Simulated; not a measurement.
# FeSiSe3: from a guess to a relaxed structure, part 3 of 3

Where does this trial cell of FeSiSe3 go when cell and atoms are let free?

DFT PBE, scalar-relativistic, plane waves, PAW. The steps go on from the part before.

### 5 Changing settings: occupations.method methfessel_paxton, occupations.width 0.3

input.yaml reads:

```yaml
crystal:
  lattice:
    - [4.8121071094, 0.0, 0.0]
    - [0.0, 4.8121071094, 0.0]
    - [0.0, 0.0, 4.8121071094]
  atoms:
    - { symbol: Fe, position: [0.5, 0.5, 0.5], spin: 3.88 }
    - { symbol: Si, position: [0.0, 0.0, 0.0] }
    - { symbol: Se, position: [0.5, 0.0, 0.0] }
    - { symbol: Se, position: [0.0, 0.5, 0.0] }
    - { symbol: Se, position: [0.0, 0.0, 0.5] }
basis:
  ecutwfc: 420
kpoints:
  mp_grid: { grid: [8, 8, 8] }
hamiltonian:
  xc: pbe
scf:
  occupations: { method: methfessel_paxton, width: 0.3 }
output:
  forces: true
  eigenvalues: true
  stress: true
magnetization:
  spin_polarized: true
relax:
  adjacent_minimum: "off"
  f_tol: 0.01
  max_steps: 80
  cell: { stress_tol: 0.05 }
```

Launch:

```console
> dft run input.yaml --threads 1 --pin off --max-ram 2048MiB --backend cpu --events-out ev --progress --plain --runs-dir out
```

Log:

```text
Warning: RAYON_NUM_THREADS=1 ignored (pool sized by the plan → 1); use --threads N
The last accepted step is kept in <dir> (removed where the run ends without a failure and the disk answers)
Engine: dft, aarch64-unknown-linux-gnu
Pseudopotentials: kind: paw
Pseudopotential: Fe, paw, valence charge 16, recommended cutoff 420 eV (normal), Fe.paw
Pseudopotential: Si, paw, valence charge 4, recommended cutoff 420 eV (normal), Si.paw
Pseudopotential: Se, paw, valence charge 16, recommended cutoff 420 eV (normal), Se.paw
Functional definition: PBE
  parameter kappa = 0.804
  parameter beta = 0.06672455060314922
  exchange = pbe_x(kappa = kappa, mu = beta*pi^2/3)
  correlation = pbe_c(beta = beta)
Crystal: 5 atoms, lattice volume = 111.431 Å³
Basis set: ecut = 420 eV, 2109 PW (Γ), exchange–correlation on 72×72×72 points (8 copies of the dense FFT grid, shifted against one another)
Bands: 44, of which v1, the nominal top of the filled ones, is band 34 counted from 1 (33 counted from 0)
Symmetry: 48 space group operations
Space group: Pm-3m (ITA 221), of the structure as read, at distance tolerance 4.8e-5 Å
Magnetic group: BNS 221.92 (UNI 1594), of the structure as read, at distance tolerance 4.8e-5 Å
k-points: 35 of 512
Non-local potential: Fe, projectors of the file, l = 0: 3, l = 1: 2, l = 2: 3, l = 3: 1
Non-local potential: Si, projectors of the file, l = 0: 2, l = 1: 2, l = 2: 2
Non-local potential: Se, projectors of the file, l = 0: 2, l = 1: 2, l = 2: 3, l = 3: 1
PAW form: soft (Blöchl's): semilocal exchange-correlation on the pseudo side does not see the compensation charge
PAW one-centre angular grid: Fe, 590 points (default); XC on 64 Gauss nodes
PAW one-centre angular grid: Si, 110 points (default); XC on 64 Gauss nodes
PAW one-centre angular grid: Se, 590 points (default); XC on 64 Gauss nodes
Initial density: superposition of atomic densities (chi_scale 0.1, normalization cell, long waves kept (reshape's long-wave potential 0.01 eV rms))
Starting moments: Σ|m| = 3.88 μB on 1 of 5 sites
Initial wavefunctions: pseudopotential atomic-orbital guess
Functional: x = pbe(κ = 0.804, μ = 0.2195149727645171), c = pbe(β = 0.06672455060314922)
SCF iter   1: F=—  HF=-21520.164929 eV  |F-HF|=—  |Δ(HF+E_count)|=         —  Δρ=3.59e-2 (↑2.63e-2 ↓3.59e-2)  dr2=3.96e0  dr2_m=4.59e-2  M=3.714 μB ∫|m|=3.721 μB  β_m=0.30  ethr=3.10e-3  ⟨swp⟩=6.1  Hψ=11389  notcnv=0
Mixer restart at iter 1: flushing history
preconditioner: auto → Kerker (q_TF=auto, 2.513 Å⁻¹)  [metal: Δε(μ)=0.005 eV  Ē_g=8.754 eV  σ=0.300 eV  W_gap=0.01  n_scr=26 (ndim 8)  ℏωp=19.3 eV  f_vac=0.000  D(μ)=7.19/eV (n_scr^D=80)]
spin=Collinear: Kerker preconditioning applied to the charge; magnetization (m = ρ↑ − ρ↓) channel mixes plain (no charge-response kernel on spin).
SCF iter   2: F=—  HF=-21520.310985 eV  |F-HF|=—  |Δ(HF+E_count)|=   1.46e-1  Δρ=1.31e-2 (↑1.10e-2 ↓1.31e-2)  dr2=5.13e-1  dr2_m=7.04e-3  M=3.875 μB ∫|m|=3.884 μB  β_m=0.35  ethr=3.10e-3  ⟨swp⟩=2.0  Hψ=6450  notcnv=0  defer=97
SCF iter   3: F=—  HF=-21520.342238 eV  |F-HF|=—  |Δ(HF+E_count)|=   3.13e-2  Δρ=8.20e-3 (↑6.91e-3 ↓8.20e-3)  dr2=1.42e-1  dr2_m=5.25e-3  M=3.921 μB ∫|m|=3.932 μB  β_m=0.64  ethr=7.54e-4  ⟨swp⟩=1.8  Hψ=3961  notcnv=0  defer=110
SCF iter   4: F=—  HF=-21520.358591 eV  |F-HF|=—  |Δ(HF+E_count)|=         —  Δρ=4.54e-3 (↑2.25e-3 ↓4.54e-3)  dr2=2.93e-2  dr2_m=3.42e-3  M=3.978 μB ∫|m|=3.994 μB  β_m=0.64  ethr=2.09e-4  ⟨swp⟩=2.0  Hψ=5407  notcnv=0  defer=113
Mixer restart at iter 4: flushing history
SCF iter   5: F=—  HF=-21520.369403 eV  |F-HF|=—  |Δ(HF+E_count)|=   1.08e-2  Δρ=4.10e-3 (↑8.57e-4 ↓4.10e-3)  dr2=6.02e-3  dr2_m=3.85e-3  M=3.945 μB ∫|m|=3.962 μB  β_m=0.75  ethr=4.31e-5  ⟨swp⟩=2.0  Hψ=5891  notcnv=0  defer=111
SCF iter   6: F=—  HF=-21520.377034 eV  |F-HF|=—  |Δ(HF+E_count)|=   7.63e-3  Δρ=3.31e-3 (↑1.31e-3 ↓3.31e-3)  dr2=7.10e-3  dr2_m=2.53e-3  M=3.945 μB ∫|m|=3.961 μB  β_m=0.23  ethr=8.86e-6  ⟨swp⟩=2.0  Hψ=5654  notcnv=0  defer=111
SCF iter   7: F=—  HF=-21520.380652 eV  |F-HF|=—  |Δ(HF+E_count)|=         —  Δρ=3.13e-3 (↑3.22e-4 ↓3.13e-3)  dr2=2.92e-3  dr2_m=2.49e-3  M=3.914 μB ∫|m|=3.929 μB  β_m=0.87  ethr=8.86e-6  ⟨swp⟩=2.1  Hψ=5419  notcnv=0  defer=111
Mixer restart at iter 7: flushing history
SCF iter   8: F=—  HF=-21520.386127 eV  |F-HF|=—  |Δ(HF+E_count)|=   5.48e-3  Δρ=1.87e-3 (↑8.34e-4 ↓1.87e-3)  dr2=9.18e-4  dr2_m=1.10e-3  M=3.897 μB ∫|m|=3.912 μB  β_m=0.94  ethr=4.30e-6  ⟨swp⟩=2.0  Hψ=5879  notcnv=0  defer=111
SCF iter   9: F=—  HF=-21520.389221 eV  |F-HF|=—  |Δ(HF+E_count)|=   3.09e-3  Δρ=2.15e-3 (↑8.47e-4 ↓2.15e-3)  dr2=7.26e-3  dr2_m=6.01e-4  M=3.861 μB ∫|m|=3.876 μB  β_m=0.29  ethr=1.35e-6  ⟨swp⟩=2.0  Hψ=5613  notcnv=0  defer=111  recentre
SCF iter  10: F=—  HF=-21520.387983 eV  |F-HF|=—  |Δ(HF+E_count)|=   1.24e-3  Δρ=1.14e-3 (↑4.23e-4 ↓1.14e-3)  dr2=3.59e-4  dr2_m=4.01e-4  M=3.879 μB ∫|m|=3.894 μB  β_m=0.73  ethr=1.35e-6  ⟨swp⟩=2.0  Hψ=5739  notcnv=0  defer=111
SCF iter  11: F=—  HF=-21520.388884 eV  |F-HF|=—  |Δ(HF+E_count)|=   9.01e-4  Δρ=3.60e-4 (↑6.98e-5 ↓3.60e-4)  dr2=1.54e-4  dr2_m=2.66e-5  M=3.862 μB ∫|m|=3.876 μB  β_m=0.86  ethr=5.27e-7  ⟨swp⟩=2.0  Hψ=5643  notcnv=0  defer=111
SCF iter  12: F=—  HF=-21520.277481 eV  |F-HF|=—  |Δ(HF+E_count)|=         —  Δρ=1.97e-3 (↑4.34e-4 ↓1.97e-3)  dr2=6.38e-3  dr2_m=1.07e-3  M=3.917 μB ∫|m|=3.931 μB  β_m=0.86  ethr=2.27e-7  ⟨swp⟩=2.0  Hψ=3576  notcnv=0  defer=111
Mixer restart at iter 12: flushing history
iteration 12: the input's own smearing fills from here on; a Gaussian of 0.3 eV has filled iterations ahead of it
SCF iter  13: F=—  HF=-21520.290420 eV  |F-HF|=—  |Δ(HF+E_count)|=   1.29e-2  S|Δr|=    0.00e0  Δρ=1.49e-2 (↑1.82e-3 ↓1.49e-2)  dr2=3.46e-1  dr2_m=4.95e-2  M=3.705 μB ∫|m|=3.721 μB  β_m=0.22  ethr=2.27e-7  ⟨swp⟩=3.0  Hψ=5976  notcnv=0  defer=113  recentre
SCF iter  14: F=—  HF=-21520.277550 eV  |F-HF|=—  |Δ(HF+E_count)|=   1.29e-2  S|Δr|=    0.00e0  Δρ=1.34e-3 (↑3.24e-4 ↓1.34e-3)  dr2=2.96e-3  dr2_m=4.97e-4  M=3.909 μB ∫|m|=3.924 μB  β_m=0.14  ethr=2.27e-7  ⟨swp⟩=3.0  Hψ=6086  notcnv=0  defer=111
SCF iter  15: F=—  HF=-21520.277613 eV  |F-HF|=—  |Δ(HF+E_count)|=   6.29e-5  S|Δr|=    0.00e0  Δρ=6.42e-4 (↑1.68e-4 ↓6.42e-4)  dr2=1.20e-4  dr2_m=1.14e-4  M=3.891 μB ∫|m|=3.905 μB  β_m=0.35  ethr=2.27e-7  ⟨swp⟩=2.0  Hψ=3731  notcnv=0  defer=111
SCF iter  16: F=—  HF=-21520.277822 eV  |F-HF|=—  |Δ(HF+E_count)|=   2.09e-4  S|Δr|=    0.00e0  Δρ=3.64e-4 (↑6.61e-5 ↓3.64e-4)  dr2=4.81e-5  dr2_m=3.73e-5  M=3.891 μB ∫|m|=3.906 μB  β_m=0.76  ethr=1.77e-7  ⟨swp⟩=2.0  Hψ=5290  notcnv=0  defer=111
SCF iter  17: F=—  HF=-21520.277899 eV  |F-HF|=—  |Δ(HF+E_count)|=   7.72e-5  S|Δr|=    0.00e0  Δρ=3.05e-4 (↑3.62e-5 ↓3.05e-4)  dr2=1.32e-4  dr2_m=2.19e-5  M=3.889 μB ∫|m|=3.904 μB  β_m=0.76  ethr=7.07e-8  ⟨swp⟩=2.0  Hψ=5380  notcnv=0  defer=111
SCF iter  18: F=—  HF=-21520.277896 eV  |F-HF|=—  |Δ(HF+E_count)|=   3.52e-6  S|Δr|=    0.00e0  Δρ=2.58e-5 (↑5.63e-6 ↓2.58e-5)  dr2=1.34e-6  dr2_m=1.43e-7  M=3.892 μB ∫|m|=3.907 μB  β_m=0.88  ethr=7.07e-8  ⟨swp⟩=2.0  Hψ=3199  notcnv=0  defer=111
SCF iter  19: F=—  HF=-21520.277896 eV  |F-HF|=—  |Δ(HF+E_count)|=   1.19e-7  S|Δr|=    0.00e0  Δρ=1.57e-5 (↑2.70e-6 ↓1.57e-5)  dr2=5.06e-7  dr2_m=4.61e-8  M=3.892 μB ∫|m|=3.907 μB  β_m=0.72  ethr=1.97e-9  ⟨swp⟩=1.1  Hψ=2983  notcnv=0  defer=111
SCF iter  20: F=-21520.277896 eV  HF=-21520.277896 eV  |F-HF|=1.31e-9  |Δ(HF+E_count)|=   1.27e-8  S|Δr|=    0.00e0  Δρ=1.26e-6 (↑1.05e-6 ↓1.26e-6)  dr2=1.37e-9  dr2_m=1.04e-9  M=3.892 μB ∫|m|=3.907 μB  ethr=1.47e-10  ⟨swp⟩=9.1  Hψ=12851  notcnv=0
SCF 1 converged in 20 iterations: F = -21520.277896 eV  dr2 = 1.37e-9
relax step   1: F+E_penalty+E_count = -21520.27789573 eV  Δ(F+E_penalty+E_count) = +0.000e0 eV  max|allowed force component| = 1.793e-28 eV/Å  Δτ_max = 0.0000 Å  P = -0.093 GPa  Ω = 111.431 Å³  (20 SCF iters, dr2 threshold 1.00e-7 eV, accepted)
[... 16 lines left out ...]
relax step   2: F+E_penalty+E_count = -21520.27796410 eV  Δ(F+E_penalty+E_count) = -6.837e-5 eV  max|allowed force component| = 1.007e-29 eV/Å  Δτ_max = 0.0000 Å  P = -0.023 GPa  Ω = 111.294 Å³  energy of the carried Pulay correction = +1.892e-5 eV  (8 SCF iters, dr2 threshold 2.15e-8 eV, accepted)
[... 13 lines left out ...]
relax step   3: F+E_penalty+E_count = -21520.27794678 eV  Δ(F+E_penalty+E_count) = +1.732e-5 eV  max|allowed force component| = 3.213e-29 eV/Å  Δτ_max = 0.0000 Å  P = -0.023 GPa  Ω = 111.294 Å³  stress off target by 2.26e-2 GPa  SCF on the basis re-selected at this cell (its energy is not comparable with the rows above)  (7 SCF iters)
basis re-selected at this cell: Δ(F+E_penalty+E_count) = +1.732e-5 eV, ΔP = +0.000 GPa vs the last step (what re-selecting the basis moved, of the pressure what is left beyond the Pulay correction that the steps carried, after the strain that the cell walked since its last selection, with what the two solves' SCF thresholds leave and, on support functions, any second-order correction that the steps lacked; it is no measure of the basis error at this ecutwfc). This SCF's stress stands 2.26e-2 GPa from its target on what of the cell is left free (relax.cell.stress_tol is 5.00e-2 GPa) and its largest allowed force component is 3.21e-29 eV/Å (relax.f_tol is 1.00e-2 eV/Å): within both
SCF converged after 7 iterations
Stability not checked: this state was not tested for a lower state beside it, because cold or Methfessel-Paxton smearing, or corrected tetrahedra, fill the levels in a way that the test cannot read (fill_not_monotonic; see scf.lower_state_search)
Magnetization: 3.8915 μB (35.9457 up, 32.0543 down)
Absolute magnetization: 3.8956 μB (∫|ρ↑−ρ↓|, with the PAW one-centre terms)
Spin contamination: 0.1416 ħ² per cell (⟨S²⟩ above its minimum at these occupations)
Per-site moments (μB) at R_I (Å): [(3.562866558651983, 1.4030262265510927), (0.00687737880616396, 0.9920893589768508), (0.05585901249411991, 0.9920893589768508), (0.05585901249412017, 0.9920893589768508), (0.055859012494119745, 0.9920893589768508)]
Free energy (F): -21520.277947 eV
Harris-Foulkes:  -21520.277947 eV  (|F-HF|=1.09e-11)
Internal energy: -21520.259998 eV  (E = F + TS)
E sigma→0 (E₀):  -21520.273460 eV
Entropy (-TS):   -0.017949 eV (-3.590 meV/atom)
Fermi energy:    8.355743 eV
--- Per-component energies (eV) ---
  E_band       = -1503.963150
  E_kinetic    = 735.577402
  E_local      = -10078.854507  (includes V_loc(G=0)·N_el)
  E_nonlocal   = -1526.465902
  E_hartree    = 4754.519431
  E_xc         = -479.529445
  E_vxc        = -484.754135  (∫ρ·V_xc dr)
  E_paw        = -7621.429363  (= ΣΔE_a)
  E_vpaw       = 341.495885  (= ΣTr[D̂ρ^β])
  E_aug_tail   = -0.000811  (compensation charges beyond the density's cutoff)
  E_ewald      = -7304.076804
  E_smearing   = -0.017949  (= −TS)
  E_closure    = -0.000000  (closes the sum)
  Σ components = -21520.277947   (vs F -21520.277947, Δ=0.00e0)
--- Forces (eV/Å), atoms counted from 1 ---
  atom   1  Fe    -0.00000000     0.00000000    -0.00000000
  atom   2  Si    -0.00000000    -0.00000000     0.00000000
  atom   3  Se    -0.00000000     0.00000000    -0.00000000
  atom   4  Se     0.00000000     0.00000000     0.00000000
  atom   5  Se     0.00000000    -0.00000000     0.00000000
  max |Σ_I F_I| component: 3.92e-29 eV/Å
--- Stress (GPa, compression-positive) ---
       -0.022582      -0.000000      -0.000000
       -0.000000      -0.022582       0.000000
       -0.000000       0.000000      -0.022582
  P = ⅓ Tr σ = -0.0226 GPa (-0.226 kbar)
--- Band table (eV; the first three rows and the last of 70) ---
  k-point 0 ↑: bands = ["-80.9513", "-47.0251", "-47.0251", "-47.0251", "-39.2133", "-39.2104", "-39.2104", "-39.1825", "-39.1825", "-39.1825", "-39.1782", "-39.1782", "-39.1782", "-39.1145", "-39.1145", "-39.1141", "-39.1141", "-39.1141", "-39.1125", "-6.6738", "-3.6717", "-3.6717", "2.1553", "2.1553", "2.1553", "4.2182", "5.1264", "5.1264", "5.1264", "5.6485", "5.6485", "7.4126", "7.4126", "7.4126", "7.4856", "7.4856", "7.4856", "8.3476", "13.0762", "13.0762", "13.0762", "14.3756", "14.3756", "15.6418"]
[... 3 lines left out ...]
--- Relaxed structure (2 steps of the walk, 2 accepted, 1 SCFs on fresh bases) ---
  F+E_penalty+E_count = -21520.27794678 eV   max|allowed force component| = 3.213e-29 eV/Å   (the final SCF, on the basis selected at the relaxed cell)
  cell:  # Å, volume = 111.2937 Å³
    - [4.810130225342307, 1.6049416203226965e-35, 3.209883240645393e-35]
    - [1.6049416203226965e-35, 4.810130225342307, -1.2037062152420224e-35]
    - [1.6049416203226965e-35, -1.2037062152420224e-35, 4.810130225342307]
  atoms:
    - { symbol: Fe, position: [0.5, 0.5, 0.5] }
    - { symbol: Si, position: [-8.33803978088722e-38, 1.8076609681220338e-38, -5.211274863054512e-38] }
    - { symbol: Se, position: [0.5, 1.0748254405050016e-38, -3.2570467894091037e-38] }
    - { symbol: Se, position: [1.250705967133083e-37, 0.5, -3.2570467894090703e-38] }
    - { symbol: Se, position: [1.250705967133083e-37, 1.4819562891811228e-38, 0.5] }
```

Wall time 88 s (1 thread of Arm Neoverse V1, shared host); peak memory 0.56 GiB.

| run | ending | energy change | pressure (GPa) | gap (eV) | abs. moment (μB) | force (eV/Å) | cycles | time |
| --- | --- | --- | --- | --- | --- | --- | --- | --- |
| step 4 | converged | 0 | 0.0 | 0.00 | 3.93 | 0.00 | - | 90 s |
| variant | converged | -2.0 meV/atom (σ→0) | 0.0 | 0.00 | 3.90 | 0.00 | 35 | 88 s |

Changing the smearing moves the energy by -2.0 meV/atom (σ→0 values).

### 6 Outcome

This closing draws on all 3 parts. Changes of volume or cell count from the first structure of part 1.

```
                              quantity                                                                      value
symmetry at the end (tolerance 0.05 Å)                                                space group Pm-3m (No. 221)
                     conventional cell  a = 4.811 Å, b = 4.811 Å, c = 4.811 Å, α = 90.00°, β = 90.00°, γ = 90.00°
                                volume                                                              22.27 Å³/atom
              energy over the elements                                                              +0.65 eV/atom
                       gap on the mesh                                                               none (metal)
                          total moment                                                               3.93 μB/cell
```

In words: The space group Pm-3m (No. 221) is kept, and the volume per atom grows by 56.5 % from the first guess. With a positive formation energy it can't be a ground state. No finished test with a distortion of lower symmetry is shown, so the end may be a saddle point. With one magnetic atom in the cell only ferromagnetic order fits, and no U was applied, so an antiferromagnetic state was not tested. Without a U such compounds often come out metallic though many are antiferromagnetic insulators. Other magnetic orders were not searched.
